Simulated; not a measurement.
# AlH5: from a guess to a relaxed structure, part 2 of 2

Where does this trial cell of AlH5 go when cell and atoms are let free?

DFT PBE, scalar-relativistic, plane waves, PAW. The steps go on from the part before.

## 4. Final relaxation

The end of the coarse run is made exact in the group found at a tolerance of 0.06 Å and reduced to its primitive cell.

input.yaml reads:

```yaml
crystal:
  lattice:
    - [3.1900224681, 0.0, 0.0]
    - [-1.595011234, 2.762640496, 0.0]
    - [0.0, 0.0, 3.7174439579]
  atoms:
    - { symbol: Al, position: [0.0, 0.0, 0.0] }
    - { symbol: H, position: [0.5, 0.0, 0.5] }
    - { symbol: H, position: [0.5, 0.5, 0.5] }
    - { symbol: H, position: [0.0, 0.5, 0.5] }
    - { symbol: H, position: [0.3333333333, 0.6666666667, 0.0] }
    - { symbol: H, position: [0.6666666667, 0.3333333333, 0.0] }
basis:
  ecutwfc: 420
kpoints:
  mp_grid: { grid: [12, 12, 10] }
hamiltonian:
  xc: pbe
scf:
  occupations: { method: gaussian, width: 0.1 }
output:
  forces: true
  stress: true
  eigenvalues: true
relax:
  adjacent_minimum: "off"
  f_tol: 0.01
  max_steps: 80
  cell: { stress_tol: 0.05 }
```

Run with:

```console
> dft run input.yaml --threads 1 --pin off --max-ram 2560MiB --backend cpu --events-out ev --progress --plain --runs-dir out
```

The log of the run (excerpt; [...] marks lines left out):

```text
Warning: RAYON_NUM_THREADS=1 ignored (pool sized by the plan → 1); use --threads N
[...]
Pseudopotentials: kind: paw
Pseudopotential: Al, paw, valence charge 3, recommended cutoff 420 eV (normal), Al.paw
Pseudopotential: H, paw, valence charge 1, recommended cutoff 420 eV (normal), H.paw
Functional definition: PBE
[...]
Crystal: 6 atoms, lattice volume = 32.761 Å³
Basis set: ecut = 420 eV, 661 PW (Γ), exchange–correlation on 48×48×50 points (8 copies of the dense FFT grid, shifted against one another)
Bands: 10, of which v1, the nominal top of the filled ones, is band 4 counted from 1 (3 counted from 0)
Symmetry: 24 space group operations
Space group: P6/mmm (ITA 191), of the structure as read, at distance tolerance 3.2e-5 Å
k-points: 114 of 1440
[...]
SCF iter   1: F=—  HF=-612.059366 eV  |F-HF|=—  |Δ(HF+E_count)|=         —  Δρ=5.52e-3  dr2=9.13e-3  ethr=1.77e-3  ⟨swp⟩=4.9  Hψ=7543  notcnv=0
[...]
  P = ⅓ Tr σ = 0.0373 GPa (0.373 kbar)
--- Band table (eV; the first three rows and the last of 114) ---
  k-point 0: bands = ["-8.1974", "-0.4605", "5.2965", "7.1758", "8.7772", "8.7772", "12.3751", "12.3751", "13.0382", "16.7060"]
[...]
--- Relaxed structure (3 steps of the walk, 3 accepted, 1 SCFs on fresh bases) ---
  F+E_penalty+E_count = -612.05864727 eV   max|allowed force component| = 2.747e-18 eV/Å   (the final SCF, on the basis selected at the relaxed cell)
  cell:  # Å, volume = 32.8293 Å³
    - [3.1839424727495, -2.8812445545641475e-11, 0.0]
    - [-1.5919712363497975, 2.757375065603716, 0.0]
    - [0.0, 0.0, 3.7393921414016646]
  atoms:
    - { symbol: Al, position: [-3.476727202228171e-34, -6.729277224634126e-35, 0.0] }
    - { symbol: H, position: [0.5, -8.077935669463161e-28, 0.49999999999999994] }
    - { symbol: H, position: [0.49999999999999994, 0.5, 0.49999999999999994] }
    - { symbol: H, position: [0.0, 0.5, 0.49999999999999994] }
    - { symbol: H, position: [0.33333333333333326, 0.6666666666666669, 0.0] }
    - { symbol: H, position: [0.6666666666666667, 0.33333333333333337, 0.0] }
```

Wall time 11 s (1 thread of Intel Xeon at 2.70GHz, shared host); peak memory 0.35 GiB.

Step by step:

```csv
step,E - E(step 1) (eV/cell),largest force component (eV/Å),pressure (GPa),volume (Å³)
1,0.0000,0.0000,-0.15,32.76
2,-0.0002,0.0000,-0.08,32.86
3,-0.0002,0.0000,0.03,32.83
4,-0.0004,0.0000,0.04,32.83
```

Step 1 is the start. Step 4 repeats the geometry before it on a plane-wave basis chosen anew for that cell, so its energy need not be comparable with the rows above.

|  | before | after | change |
| --- | --- | --- | --- |
| a (Å) | 3.190 | 3.184 | -0.2 % |
| b (Å) | 3.190 | 3.184 | -0.2 % |
| c (Å) | 3.717 | 3.739 | +0.6 % |
| volume (Å³/atom) | 5.46 | 5.47 | +0.2 % |
| shortest distance (Å) | 1.595 | 1.592 | -0.2 % |
| space group (0.01 Å) | P6/mmm | P6/mmm | same |

Forces and stress were held to the start's 24 operations: a distortion of lower symmetry was not tested.

## 5. Changed: xc pbesol, ecutwfc left out

Edit input.yaml of step 4 so:

```diff
@@ -12,4 +12,2 @@
     - { symbol: H, position: [0.6666666667, 0.3333333333, 0.0] }
-basis:
-  ecutwfc: 420
 kpoints:
@@ -17,3 +15,3 @@
 hamiltonian:
-  xc: pbe
+  xc: pbesol
 scf:
@@ -22,4 +20,4 @@
   forces: true
+  eigenvalues: true
   stress: true
-  eigenvalues: true
 relax:
```

Run with:

```console
> dft run input.yaml --threads 1 --pin off --max-ram 2560MiB --backend cpu --events-out ev --progress --plain --runs-dir out
```

The log of the run (excerpt; [...] marks lines left out):

```text
Warning: RAYON_NUM_THREADS=1 ignored (pool sized by the plan → 1); use --threads N
[...]
Pseudopotentials: kind: paw
Pseudopotential: Al, paw, valence charge 3, recommended cutoff 420 eV (normal), Al.paw
Pseudopotential: H, paw, valence charge 1, recommended cutoff 420 eV (normal), H.paw
Functional definition: PBEsol
[...]
Crystal: 6 atoms, lattice volume = 32.761 Å³
Basis set: ecut = 420 eV, 661 PW (Γ), exchange–correlation on 48×48×50 points (8 copies of the dense FFT grid, shifted against one another)
Bands: 10, of which v1, the nominal top of the filled ones, is band 4 counted from 1 (3 counted from 0)
Symmetry: 24 space group operations
Space group: P6/mmm (ITA 191), of the structure as read, at distance tolerance 3.2e-5 Å
k-points: 114 of 1440
[...]
SCF iter   1: F=—  HF=-598.604743 eV  |F-HF|=—  |Δ(HF+E_count)|=         —  Δρ=8.68e-3  dr2=2.08e-2  ethr=1.77e-3  ⟨swp⟩=4.9  Hψ=7628  notcnv=0  defer=1
[...]
        0.000000       0.000000      -0.002782
  P = ⅓ Tr σ = -0.0040 GPa (-0.040 kbar)
--- Band table (eV; the first three rows and the last of 114) ---
  k-point 0: bands = ["-8.2193", "0.4093", "5.9065", "7.4736", "8.8545", "8.8545", "12.4060", "12.4060", "13.2568", "17.5286"]
[...]
--- Relaxed structure (6 steps of the walk, 6 accepted, 2 SCFs on fresh bases) ---
  F+E_penalty+E_count = -598.61025305 eV   max|allowed force component| = 2.072e-18 eV/Å   (the final SCF, on the basis selected at the relaxed cell)
  cell:  # Å, volume = 31.5624 Å³
    - [3.182895526844671, -2.8802971496859318e-11, 0.0]
    - [-1.5914477633973914, 2.756468383853741, 0.0]
    - [0.0, 0.0, 3.5974535134135746]
  atoms:
    - { symbol: Al, position: [7.855585231143375e-35, 2.4206033181651337e-35, 0.0] }
    - { symbol: H, position: [0.5, -8.077935669463161e-28, 0.5] }
    - { symbol: H, position: [0.5, 0.5000000000000001, 0.5] }
    - { symbol: H, position: [2.7755575615628914e-17, 0.5, 0.5] }
    - { symbol: H, position: [0.3333333333333333, 0.6666666666666669, 0.0] }
    - { symbol: H, position: [0.6666666666666667, 0.3333333333333334, 0.0] }
```

It took 26 s on 1 thread of Intel Xeon at 2.70GHz, shared host; peak memory 0.35 GiB.

| run | ending | energy change | pressure (GPa) | gap (eV) | force (eV/Å) | cycles | time |
| --- | --- | --- | --- | --- | --- | --- | --- |
| step 4 | converged | - | 0.0 | 0.00 | 0.00 | - | 11 s |
| variant | converged | not comparable | 0.0 | 0.00 | 0.00 | - | 26 s |

Total energies don't compare across a change of functional; the final volume goes from 32.83 to 31.56 Å³. Cost: 26 s against 11 s.

## 6. Outcome

The summary covers parts 1 to 2. Changes of volume or cell count from the first structure of part 1.

| quantity | value |
| --- | --- |
| symmetry at the end (tolerance 0.05 Å) | space group P6/mmm (No. 191) |
| conventional cell | a = 3.184 Å, b = 3.184 Å, c = 3.739 Å, α = 90.00°, β = 90.00°, γ = 120.00° |
| volume | 5.47 Å³/atom |
| energy over the elements (uncorrected; H, N, O, F and Cl as molecules) | +0.80 eV/atom |
| gap on the mesh | none (metal) |

The space group P6/mmm (No. 191) is kept, and the volume per atom shrinks by 41.8 % from the first guess. With a positive formation energy it can't be a ground state. No finished test with a distortion of lower symmetry is shown, so the end may be a saddle point.
